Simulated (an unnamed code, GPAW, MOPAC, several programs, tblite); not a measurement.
## What each method gives for PbS (GeS-type puckered monolayer)

PbS (GeS-type puckered monolayer) (no longer in that coordination), relaxed with r2SCAN in the unnamed code, was computed with several methods. The sheet's in-plane cell has a = 4.217 Å, b = 4.216 Å (γ = 90.0°), and its outermost atoms lie 2.86 Å apart along the normal. Pb has 5 S at 2.66–3.00 Å; S has 5 Pb at 2.66–3.00 Å. All values are calculated for a non-magnetic cell, which may be hypothetical.

```cif
data_structure
_symmetry_space_group_name_H-M 'P 1'
_symmetry_Int_Tables_number 1
_cell_length_a 4.2170
_cell_length_b 4.2159
_cell_length_c 28.8670
_cell_angle_alpha 90.000
_cell_angle_beta 90.000
_cell_angle_gamma 90.000
_cell_volume 513.20
loop_
_atom_site_label
_atom_site_type_symbol
_atom_site_fract_x
_atom_site_fract_y
_atom_site_fract_z
_atom_site_occupancy
Pb1 Pb 0.05112 0.00000 0.37867 1
S1 S 0.54888 0.50000 0.37161 1
Pb2 Pb 0.55112 0.50000 0.27952 1
S2 S 0.04888 0.00000 0.28658 1
```
The sheet repeats along a and b alone.

Gaps and times are for a single point on this cell. Times are rough, from shared hosts (Arm Neoverse V1), and each method has its own mesh and cell size. PM6 (MOPAC), PM7 (MOPAC), GFN1-xTB (tblite), GFN2-xTB (tblite) treat a cluster of cells at its zone centre, which samples few k points: where these miss a band edge, the gap comes out too large for that reason alone. Gaps from k meshes are read at a limited set of points (mesh, symmetry points, PBE's band edges), so each method's own least gap may be somewhat smaller. xTB and the PM methods were fitted mostly to molecules, and can miss a solid's gap by electronvolts. Minimal bases can be far off for gaps. GLLB-SC's gap includes the derivative discontinuity. d marks a direct gap, i an indirect one (no mark: not told apart).

| method | kind | gap (eV) | atoms computed | processor time |
| --- | --- | --- | --- | --- |
| PM7 (MOPAC) | semi-empirical | 7.28 | 16 | – |
| PM6 (MOPAC) | semi-empirical | 5.16 | 16 | – |
| GFN1-xTB (tblite) | tight binding | 2.23 | 16 | – |
| GFN2-xTB (tblite) | tight binding | 2.59 | 16 | – |
| light PBE (260 eV and a coarse mesh) | light plane-wave | 1.71 i | 4 | 4.4 s |
| PBE/single zeta (GPAW) | small basis | 1.75 i | 4 | – |
| PBE | semilocal | 1.74 i | 4 | 27 s |
| r2SCAN | semilocal | 2.11 i | 4 | 68 s |
| GLLB-SC (GPAW) | model potential | 3.12 | 4 | – |

Against r2SCAN (2.11 eV) and with closed or daggered gaps left aside, the nearest gap at the points sampled is that of GFN1-xTB (tblite) (+0.12 eV) and the farthest that of PM7 (MOPAC) (+5.17 eV). r2SCAN is only a yardstick of convenience: semilocal gaps usually lie below measured ones, which GLLB-SC and hybrids aim to mend.

Spin-orbit coupling is left out; in compounds of Pb, Bi, Tl or Hg it can lower a gap by up to about 1 eV, split its edges or invert the bands.
